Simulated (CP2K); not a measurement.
Here is a CP2K 2026.2 calculation.

Contents of ptse_scf.inp:

```
&GLOBAL
  PROJECT ptse_scf
  RUN_TYPE ENERGY_FORCE
  PRINT_LEVEL LOW
&END GLOBAL
&FORCE_EVAL
  METHOD QS
  STRESS_TENSOR ANALYTICAL
  &DFT
    BASIS_SET_FILE_NAME BASIS_MOLOPT
    POTENTIAL_FILE_NAME GTH_POTENTIALS
    PLUS_U_METHOD MULLIKEN
    &MGRID
      CUTOFF 450
      REL_CUTOFF 60
      NGRIDS 4
    &END MGRID
    &QS
      METHOD GPW
      EPS_DEFAULT 1.0E-10
    &END QS
    &KPOINTS
      SCHEME MONKHORST-PACK 6 6 6
      GAMMA_CENTERED T
      SYMMETRY T
      SYMMETRY_BACKEND SPGLIB
    &END KPOINTS
    &SCF
      SCF_GUESS ATOMIC
      EPS_SCF 1.0E-6
      MAX_SCF 100
      ADDED_MOS 13
      CHOLESKY OFF
      EPS_EIGVAL 1.0E-7
      &DIAGONALIZATION ON
        ALGORITHM STANDARD
      &END DIAGONALIZATION
      &MIXING ON
        METHOD BROYDEN_MIXING
        ALPHA 0.4
        BETA 1.5
        NBUFFER 8
      &END MIXING
      &SMEAR ON
        METHOD FERMI_DIRAC
        ELECTRONIC_TEMPERATURE [K] 580.226
      &END SMEAR
    &END SCF
    &XC
      &XC_FUNCTIONAL
        &LDA_X
        &END LDA_X
        &LDA_C_PW
        &END LDA_C_PW
      &END XC_FUNCTIONAL
    &END XC
    &PRINT
      &KPOINTS ON
      &END KPOINTS
      &MULLIKEN ON
      &END MULLIKEN
      &MO ON
        ENERGIES T
        OCCUPATION_NUMBERS T
        &EACH
          QS_SCF 0
        &END EACH
        ADD_LAST NUMERIC
      &END MO
      &E_DENSITY_CUBE ON
        STRIDE 1
      &END E_DENSITY_CUBE
      &V_HARTREE_CUBE ON
        STRIDE 1
      &END V_HARTREE_CUBE
      &ELF_CUBE ON
        STRIDE 1
      &END ELF_CUBE
    &END PRINT
  &END DFT
  &SUBSYS
    &CELL
      A 4.2955990677 0.0000000000 0.0000000000
      B 2.1477995338 3.7200979171 0.0000000000
      C 2.1477995338 1.2400326390 3.5073419518
      PERIODIC XYZ
    &END CELL
    &COORD
      SCALED
      Pt  0.0000000000 0.0000000000 0.0000000000
      Se  0.2500000000 0.2500000000 0.2500000000
    &END COORD
    &KIND Pt
      BASIS_SET DZVP-MOLOPT-SR-GTH-q18
      POTENTIAL GTH-PADE-q18
      &DFT_PLUS_U
        L 2
        U_MINUS_J [eV] 8.0
      &END DFT_PLUS_U
    &END KIND
    &KIND Se
      BASIS_SET DZVP-MOLOPT-SR-GTH-q6
      POTENTIAL GTH-PADE-q6
    &END KIND
    &PRINT
      &ATOMIC_COORDINATES ON
      &END ATOMIC_COORDINATES
      &CELL ON
      &END CELL
    &END PRINT
  &END SUBSYS
  &PRINT
    &FORCES ON
    &END FORCES
    &STRESS_TENSOR ON
    &END STRESS_TENSOR
  &END PRINT
&END FORCE_EVAL
```

Potentials or basis: GTH_POTENTIALS Pt GTH-PADE-q18, Se GTH-PADE-q6; DZVP-MOLOPT-SR-GTH basis.

Command:

```bash
$ OMP_NUM_THREADS=1 cp2k.psmp -i ptse_scf.inp -o ptse_scf.out
```

**Question.** Predict the Mulliken charges.

**Answer.** Pt -1.10; Se +1.10 e.

**Question.** Estimate the band gap on the k mesh.

**Answer.** None (metal or under the smearing width).

Caveat: the U term came out negative, which shows unphysical Mulliken occupations; this program's U acts on Mulliken populations of all basis functions of the shell, so it isn't the U of plane-wave codes; energies scatter by some meV and the pressure isn't listed; the basis of atomic orbitals isn't converged, which shifts pressures, moduli and gaps; the run breaks the cell's symmetry a little; U without spin polarisation on a metal has little footing. The run has no spin-orbit coupling, so splittings on Pt are missing.

Run time: the LDA+U single point behind this (2 atoms in its input) took 28 s of wall time on one thread of Arm Neoverse V1. The host was shared, so the time is rough.
